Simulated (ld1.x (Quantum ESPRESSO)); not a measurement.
# Ytterbium: generating and testing a PAW potential, part 2 of 2

Task: generate the file, and judge it by its errors in other configurations, its logarithmic derivatives, its ghosts and its cutoff.

ld1.x (Quantum ESPRESSO) 7.5; LDA (PW92), scalar-relativistic. Earlier steps stand in the parts before.

**3. Configuration tests**

Contents of Yb.test.in:

```
 &input
   title='Yb', zed=70., rel=1, dft='PW', iswitch=2,
   config='[Xe] 4f14 5d0 6s2 6p0'
 /
 &test
   file_pseudo='Yb.UPF', nconf=10,
   configts(1)='4f14 5s2 5p6 5d0 6s2 6p0',
   configts(2)='4f14 5s2 5p6 5d0 6s1 6p0',
   configts(3)='4f14 5s2 5p6 5d0 6s0 6p0',
   configts(4)='4f13 5s2 5p6 5d0 6s0 6p0',
   configts(5)='4f14 5s2 5p6 5d0.5 6s1.5 6p0',
   configts(6)='4f14 5s2 5p6 5d0 6s0 6p2',
   configts(7)='4f14 5s2 5p5 5d0 6s2 6p0',
   configts(8)='4f14 5s2 5p6 5d0 6s0 6p1',
   configts(9)='4f14 5s2 5p6 5d0 6s1 6p0', lsdts(9)=1,
   configts(10)='4f13 5s2 5p6 5d0 6s0 6p0', lsdts(10)=1
 /
```

Started as:

```console
$ ld1.x < Yb.test.in > Yb.test.out
```

Yb.test.out, the pseudopotential blocks, each with the warnings that came before it:

```text
     ---------------------- Testing the pseudopotential ----------------------

     Yb
     scalar relativistic calculation

     atomic number is 70.00   valence charge is 24.00
     dft =SLA  PW   NOGX NOGC   lsd =0 sic =0 latt =0  beta=0.20 tr2=1.0E-14
     mesh =1269 r(mesh) =  99.63413 xmin = -7.00 dx = 0.01250

     n l     nl             e AE (Ry)        e PS (Ry)    De AE-PS (Ry)
     4 3     4F   1(14.00)       -0.23831       -0.23860        0.00029
     1 0     5S   1( 2.00)       -4.04990       -4.05014        0.00024
     2 1     5P   1( 6.00)       -2.02746       -2.02767        0.00021
     3 2     5D   1( 0.00)       -0.06073       -0.06084        0.00011
     2 0     6S   1( 2.00)       -0.29977       -0.29985        0.00008
     3 1     6P   1( 0.00)       -0.08490       -0.08496        0.00007

     eps = 2.7E-15  iter = 14

     Etot =  -28102.347740 Ry,  -14051.173870 Ha, -382351.919381 eV
     Etotps =  -994.300831 Ry,    -497.150415 Ha,  -13528.151976 eV

     Ekin =     894.546240 Ry,     447.273120 Ha,   12170.921630 eV
     Encl =   -1800.577857 Ry,    -900.288928 Ha,  -24498.109760 eV
     Ehrt =     480.020833 Ry,     240.010417 Ha,    6531.016149 eV
     Ecxc =    -568.290048 Ry,    -284.145024 Ha,   -7731.979995 eV
     (Ecc =     -98.046290 Ry,     -49.023145 Ha,   -1333.987738 eV)

     ---------------------- End of pseudopotential test ----------------------

     ---------------------- Testing the pseudopotential ----------------------

     Yb
     [...]
     n l     nl             e AE (Ry)        e PS (Ry)    De AE-PS (Ry)
     4 3     4F   1(14.00)       -0.73924       -0.73830       -0.00094
     1 0     5S   1( 2.00)       -4.55673       -4.55761        0.00089
     2 1     5P   1( 6.00)       -2.53283       -2.53301        0.00018
     3 2     5D   1( 0.00)       -0.49566       -0.49590        0.00024
     2 0     6S   1( 1.00)       -0.70215       -0.70198       -0.00017
     3 1     6P   1( 0.00)       -0.41670       -0.41683        0.00013

     eps = 4.0E-15  iter = 14

     Etot =  -28101.851297 Ry,  -14050.925649 Ha, -382345.164940 eV
     Etotps =  -993.804255 Ry,    -496.902127 Ha,  -13521.395712 eV
     dEtot_ae =       0.496442 Ry
     dEtot_ps =       0.496576 Ry,   Delta E=      -0.000134 Ry

     [...]
     ---------------------- End of pseudopotential test ----------------------

     ---------------------- Testing the pseudopotential ----------------------

     Yb
     [...]
     n l     nl             e AE (Ry)        e PS (Ry)    De AE-PS (Ry)
     4 3     4F   1(14.00)       -1.32008       -1.31876       -0.00131
     1 0     5S   1( 2.00)       -5.14596       -5.14785        0.00188
     2 1     5P   1( 6.00)       -3.11793       -3.11873        0.00080
     3 2     5D   1( 0.00)       -0.99723       -0.99826        0.00103
     2 0     6S   1( 0.00)       -1.12146       -1.12214        0.00068
     3 1     6P   1( 0.00)       -0.75650       -0.75713        0.00063

     eps = 4.7E-16  iter = 11

     Etot =  -28100.935796 Ry,  -14050.467898 Ha, -382332.708906 eV
     Etotps =  -992.888405 Ry,    -496.444203 Ha,  -13508.934950 eV
     dEtot_ae =       1.411944 Ry
     dEtot_ps =       1.412425 Ry,   Delta E=      -0.000481 Ry

     [...]
     ---------------------- End of pseudopotential test ----------------------

     Warning: n=1, l=0 expected 0 nodes, found 1
     Warning: n=2, l=1 expected 0 nodes, found 1
     Warning: n=4, l=3 expected 0 nodes, found 1
     ---------------------- Testing the pseudopotential ----------------------

     Yb
     [...]
     n l     nl             e AE (Ry)        e PS (Ry)    De AE-PS (Ry)
     4 3     4F   1(13.00)       -2.67212       -2.68334        0.01122  !
     1 0     5S   1( 2.00)       -6.32699       -6.32869        0.00170
     2 1     5P   1( 6.00)       -4.21835       -4.21746       -0.00089
     3 2     5D   1( 0.00)       -1.85902       -1.86115        0.00214
     2 0     6S   1( 0.00)       -1.78040       -1.79283        0.01243  !
     3 1     6P   1( 0.00)       -1.31042       -1.31453        0.00412

     eps = 6.1E-15  iter = 19

     Etot =  -28098.956357 Ry,  -14049.478179 Ha, -382305.777271 eV
     Etotps =  -990.907832 Ry,    -495.453916 Ha,  -13481.987869 eV
     dEtot_ae =       3.391383 Ry
     dEtot_ps =       3.392999 Ry,   Delta E=      -0.001617 Ry

     [...]
     ---------------------- End of pseudopotential test ----------------------

     ---------------------- Testing the pseudopotential ----------------------

     Yb
     [...]
     n l     nl             e AE (Ry)        e PS (Ry)    De AE-PS (Ry)
     4 3     4F   1(14.00)       -0.22202       -0.22233        0.00031
     1 0     5S   1( 2.00)       -4.03083       -4.03186        0.00103
     2 1     5P   1( 6.00)       -2.01014       -2.01048        0.00034
     3 2     5D   1( 0.50)       -0.05786       -0.05807        0.00021
     2 0     6S   1( 1.50)       -0.29895       -0.29889       -0.00006
     3 1     6P   1( 0.00)       -0.08940       -0.08952        0.00012

     eps = 5.6E-15  iter = 14

     Etot =  -28102.227750 Ry,  -14051.113875 Ha, -382350.286838 eV
     Etotps =  -994.180820 Ry,    -497.090410 Ha,  -13526.519139 eV
     dEtot_ae =       0.119990 Ry
     dEtot_ps =       0.120011 Ry,   Delta E=      -0.000022 Ry

     [...]
     ---------------------- End of pseudopotential test ----------------------

     ---------------------- Testing the pseudopotential ----------------------

     Yb
     [...]
     n l     nl             e AE (Ry)        e PS (Ry)    De AE-PS (Ry)
     4 3     4F   1(14.00)       -0.46218       -0.46061       -0.00157
     1 0     5S   1( 2.00)       -4.28163       -4.28373        0.00210
     2 1     5P   1( 6.00)       -2.25642       -2.25669        0.00028
     3 2     5D   1( 0.00)       -0.21717       -0.21740        0.00023
     2 0     6S   1( 0.00)       -0.42560       -0.42537       -0.00023
     3 1     6P   1( 2.00)       -0.17561       -0.17566        0.00005

     eps = 1.8E-15  iter = 15

     Etot =  -28101.883519 Ry,  -14050.941759 Ha, -382345.603331 eV
     Etotps =  -993.836982 Ry,    -496.918491 Ha,  -13521.840987 eV
     dEtot_ae =       0.464221 Ry
     dEtot_ps =       0.463849 Ry,   Delta E=       0.000372 Ry

     [...]
     ---------------------- End of pseudopotential test ----------------------

     ---------------------- Testing the pseudopotential ----------------------

     Yb
     [...]
     n l     nl             e AE (Ry)        e PS (Ry)    De AE-PS (Ry)
     4 3     4F   1(14.00)       -1.12677       -1.12153       -0.00524  !
     1 0     5S   1( 2.00)       -4.94331       -4.94060       -0.00271
     2 1     5P   1( 5.00)       -2.88183       -2.88016       -0.00167
     3 2     5D   1( 0.00)       -0.69441       -0.69392       -0.00049
     2 0     6S   1( 2.00)       -0.81773       -0.81804        0.00031
     3 1     6P   1( 0.00)       -0.48766       -0.48693       -0.00073

     eps = 3.9E-15  iter = 16

     Etot =  -28099.907238 Ry,  -14049.953619 Ha, -382318.714670 eV
     Etotps =  -991.857953 Ry,    -495.928977 Ha,  -13494.914936 eV
     dEtot_ae =       2.440501 Ry
     dEtot_ps =       2.442877 Ry,   Delta E=      -0.002376 Ry

     [...]
     ---------------------- End of pseudopotential test ----------------------

     ---------------------- Testing the pseudopotential ----------------------

     Yb
     [...]
     n l     nl             e AE (Ry)        e PS (Ry)    De AE-PS (Ry)
     4 3     4F   1(14.00)       -0.84848       -0.84697       -0.00151
     1 0     5S   1( 2.00)       -4.66983       -4.67193        0.00209
     2 1     5P   1( 6.00)       -2.64387       -2.64433        0.00046
     3 2     5D   1( 0.00)       -0.57737       -0.57786        0.00048
     2 0     6S   1( 0.00)       -0.76442       -0.76442        0.00000
     3 1     6P   1( 1.00)       -0.47255       -0.47275        0.00021

     eps = 3.9E-15  iter = 15

     Etot =  -28101.563487 Ry,  -14050.781744 Ha, -382341.249087 eV
     Etotps =  -993.516700 Ry,    -496.758350 Ha,  -13517.483330 eV
     dEtot_ae =       0.784252 Ry
     dEtot_ps =       0.784131 Ry,   Delta E=       0.000121 Ry

     [...]
     ---------------------- End of pseudopotential test ----------------------

     ---------------------- Testing the pseudopotential ----------------------

     Yb
     [...]
     n l     nl             e AE (Ry)        e PS (Ry)    De AE-PS (Ry)
     4 3     4F   1( 7.00)       -0.73724       -0.73642       -0.00083
     1 0     5S   1( 1.00)       -4.55592       -4.55673        0.00081
     2 1     5P   1( 3.00)       -2.53440       -2.53458        0.00017
     3 2     5D   1( 0.00)       -0.51181       -0.51201        0.00020
     2 0     6S   1( 1.00)       -0.72493       -0.72477       -0.00016
     3 1     6P   1( 0.00)       -0.43445       -0.43458        0.00012
     4 3     4F   2( 7.00)       -0.73500       -0.73407       -0.00093
     1 0     5S   2( 1.00)       -4.55186       -4.55281        0.00095
     2 1     5P   2( 3.00)       -2.52556       -2.52582        0.00026
     3 2     5D   2( 0.00)       -0.46946       -0.46979        0.00033
     2 0     6S   2( 0.00)       -0.66557       -0.66548       -0.00008
     3 1     6P   2( 0.00)       -0.38584       -0.38602        0.00018

     eps = 1.2E-15  iter = 15

     Etot =  -28101.865694 Ry,  -14050.932847 Ha, -382345.360819 eV
     Etotps =  -993.818650 Ry,    -496.909325 Ha,  -13521.591567 eV
     dEtot_ae =       0.482045 Ry
     dEtot_ps =       0.482181 Ry,   Delta E=      -0.000136 Ry

     [...]
     ---------------------- End of pseudopotential test ----------------------

     ---------------------- Testing the pseudopotential ----------------------

     Yb
     [...]
     n l     nl             e AE (Ry)        e PS (Ry)    De AE-PS (Ry)
     4 3     4F   1( 7.00)       -2.70036       -2.71151        0.01115  !
     1 0     5S   1( 1.00)       -6.34151       -6.34330        0.00179
     2 1     5P   1( 3.00)       -4.22893       -4.22812       -0.00081
     3 2     5D   1( 0.00)       -1.86337       -1.86556        0.00219
     2 0     6S   1( 0.00)       -1.78232       -1.79595        0.01362  !
     3 1     6P   1( 0.00)       -1.31181       -1.31608        0.00427
     4 3     4F   2( 6.00)       -2.64215       -2.65342        0.01127  !
     1 0     5S   2( 1.00)       -6.31180       -6.31338        0.00158
     2 1     5P   2( 3.00)       -4.20732       -4.20636       -0.00096
     3 2     5D   2( 0.00)       -1.85452       -1.85659        0.00207
     2 0     6S   2( 0.00)       -1.77839       -1.78960        0.01121  !
     3 1     6P   2( 0.00)       -1.30896       -1.31290        0.00394

     eps = 1.2E-15  iter = 28

     Etot =  -28098.970913 Ry,  -14049.485457 Ha, -382305.975316 eV
     Etotps =  -990.922355 Ry,    -495.461177 Ha,  -13482.185466 eV
     dEtot_ae =       3.376827 Ry
     dEtot_ps =       3.378476 Ry,   Delta E=      -0.001650 Ry

     [...]
     ---------------------- End of pseudopotential test ----------------------
```

Energies count from the reference configuration 4f14 5s2 5p6 5d0 6s2 6p0; the error is all-electron less pseudo. Spin-polarised rows fill open shells by Hund's rule and count from the unpolarised reference. A star marks tests that logged a warning.

| valence configuration | charge | ΔE all-electron (eV) | error AE − PS (meV) |
| --- | --- | --- | --- |
| 4f14 5s2 5p6 5d0 6s1 6p0 | +1 | 6.754 | -1.8 |
| 4f14 5s2 5p6 5d0 6s0 6p0 | +2 | 19.210 | -6.5 |
| 4f13 5s2 5p6 5d0 6s0 6p0 * | +3 | 46.142 | -22 |
| 4f14 5s2 5p6 5d0.5 6s1.5 6p0 | 0 | 1.633 | -0.3 |
| 4f14 5s2 5p6 5d0 6s0 6p2 | 0 | 6.316 | +5.1 |
| 4f14 5s2 5p5 5d0 6s2 6p0 | +1 | 33.205 | -32 |
| 4f14 5s2 5p6 5d0 6s0 6p1 | +1 | 10.670 | +1.6 |
| 4f14 5s2 5p6 5d0 6s1 6p0 (spin-polarised) | +1 | 6.559 | -1.9 |
| 4f13 5s2 5p6 5d0 6s0 6p0 (spin-polarised) | +3 | 45.944 | -22 |

**4. Logarithmic derivatives**

Taken from the files of the generation run. The phase is arctan(r·u′/u) with u = r·R, unwrapped, with energies in Ry. A pole is an energy at which the radial function vanishes at the test radius. The pseudo phase is shifted by a multiple of π to meet the all-electron one at the reference energy. Levels narrower than the energy grid can be missing from the poles. The last column is the largest difference on the grid between −1 and +1 Ry.

| channel | radius (bohr) | reference (Ry) | poles AE | poles PS | window around the reference with phases within 0.05 rad (Ry) | largest difference near zero (rad) |
| --- | --- | --- | --- | --- | --- | --- |
| s | 3.52 | -0.30 | -4.05, 0.82 | -4.05, 0.80, 3.99 | below 1.9 | 0.004 |
| p | 3.52 | -0.08 | -2.00, 1.80 | -2.00, 1.78 | below 3.3 | 0.001 |
| d | 3.52 | -0.06 | 0.35, 3.64 | 0.35, 3.64 | below 1.5 | 0.006 |
| f | 3.52 | -0.24 | -0.22, 2.50 | -0.22, 2.50 | below 4.0 | 0.001 |

Phases (rad) along the scan:

```
E (Ry)    d AE    d PS    p AE    p PS
 -6.00   1.454   1.454   1.450   1.450
 -5.48   1.449   1.449   1.444   1.444
 -4.96   1.443   1.442   1.437   1.437
 -4.44   1.435   1.435   1.429   1.429
 -3.92   1.426   1.426   1.418   1.418
 -3.40   1.415   1.415   1.404   1.404
 -2.88   1.402   1.401   1.385   1.385
 -2.36   1.383   1.383   1.346   1.346
 -1.84   1.357   1.356  -1.748  -1.748
 -1.32   1.314   1.313  -1.826  -1.826
 -0.80   1.224   1.223  -1.917  -1.917
 -0.28   0.785   0.783  -2.143  -2.143
  0.24  -1.477  -1.479  -3.255  -3.256
  0.76  -1.766  -1.773  -4.380  -4.381
  1.28  -2.080  -2.103  -4.614  -4.615
  1.80  -3.588  -3.649  -4.713  -4.715
  2.32  -4.426  -4.431  -4.783  -4.788
  2.84  -4.601  -4.601  -4.859  -4.872
  3.36  -4.681  -4.681  -4.987  -5.039
  3.88  -4.736  -4.737  -5.429  -5.980
  4.40  -4.787  -4.791  -7.158  -7.486
  4.92  -4.853  -4.867  -7.606  -7.708
```

**5. Plane-wave convergence, by spherical Bessel functions**

This step uses the generator's waves and projectors in a separate script. Basis: spherical Bessel functions vanishing at 20 bohr, q² up to the cutoff; potential fixed at the reference.

All-electron valence levels (Ry): 5s -4.0499, 6s -0.2998, 5p -2.0275, 6p -0.0849, 5d -0.0607, 4f -0.2383. The lowest levels of each channel (Ry) by cutoff; the last column sums, over occupied levels, occupation times the distance from the level at 400 Ry. A positive value at high cutoff is not a bound level.

| cutoff (Ry) | s #1 | s #2 | p #1 | p #2 | d #1 | f #1 | Σ f·Δε (mRy) |
| --- | --- | --- | --- | --- | --- | --- | --- |
| 8 | -4.0333 | -0.2574 | -1.9448 | -0.0695 | -0.0590 | 0.1005 | 5355.8 |
| 15 | -4.0494 | -0.2900 | -2.0257 | -0.0794 | -0.0607 | 0.1005 | 4773.3 |
| 25 | -4.0499 | -0.2997 | -2.0272 | -0.0847 | -0.0607 | 0.1005 | 4743.6 |
| 40 | -4.0499 | -0.2998 | -2.0274 | -0.0849 | -0.0608 | 0.1005 | 4741.9 |
| 55 | -4.0499 | -0.2998 | -2.0275 | -0.0849 | -0.0608 | 0.1005 | 4741.7 |
| 90 | -4.0499 | -0.2998 | -2.0275 | -0.0849 | -0.0608 | 0.1005 | 4741.5 |
| 120 | -4.0499 | -0.2998 | -2.0275 | -0.0849 | -0.0608 | 0.1003 | 4737.7 |
| 180 | -4.0499 | -0.2998 | -2.0275 | -0.0849 | -0.0608 | -0.2279 | 143.2 |
| 260 | -4.0499 | -0.2998 | -2.0275 | -0.0849 | -0.0608 | -0.2363 | 26.6 |
| 300 | -4.0499 | -0.2998 | -2.0275 | -0.0849 | -0.0608 | -0.2377 | 5.7 |
| 400 | -4.0499 | -0.2998 | -2.0275 | -0.0849 | -0.0608 | -0.2382 | 0.0 |

The sum stays within 10 mRy from 300 Ry and within 1 mRy only somewhere over 300 Ry. The sum leaves out empty levels, which can need more. Ghost test: no level below the all-electron spectrum of its channel (s, p, d, f tested).

**6. Results**

What follows sums up all 2 parts.

```
                                                quantity                                  value
               cutoffs for 10 and 1 mRy, occupied levels                 300 Ry and over 300 Ry
                                            bound ghosts                             none found
         largest test error (AE − PS), unpolarised tests  -32 meV, for 4f14 5s2 5p5 5d0 6s2 6p0
largest phase difference near zero energy, channels read                              0.006 rad
         lowest eigenvalue of the overlap (Bessel basis)                              0.105 (s)
               density cutoff estimated by the generator                                1191 Ry
```

**Reading.** By total energies transferability is fair: the largest error is 32 meV on 33.2 eV, for 4f14 5s2 5p5 5d0 6s2 6p0. The potential is very hard: the looser tolerance needs 300 Ry. The tighter tolerance needs over 300 Ry, and converged work needs a cutoff nearer that. The slowest occupied level is 4f: taken alone it needs 300 Ry to come within 1 mRy, against 21 Ry for 6s. The Bessel-basis test finds no level below the valence levels. Near zero energy the phases of the channels with partial waves agree within 0.006 rad. All of this concerns the isolated atom, not yet a solid.

The calculation behind this took 4.3 s on one thread of Arm Neoverse V1. The machine was shared, so the time is rough.
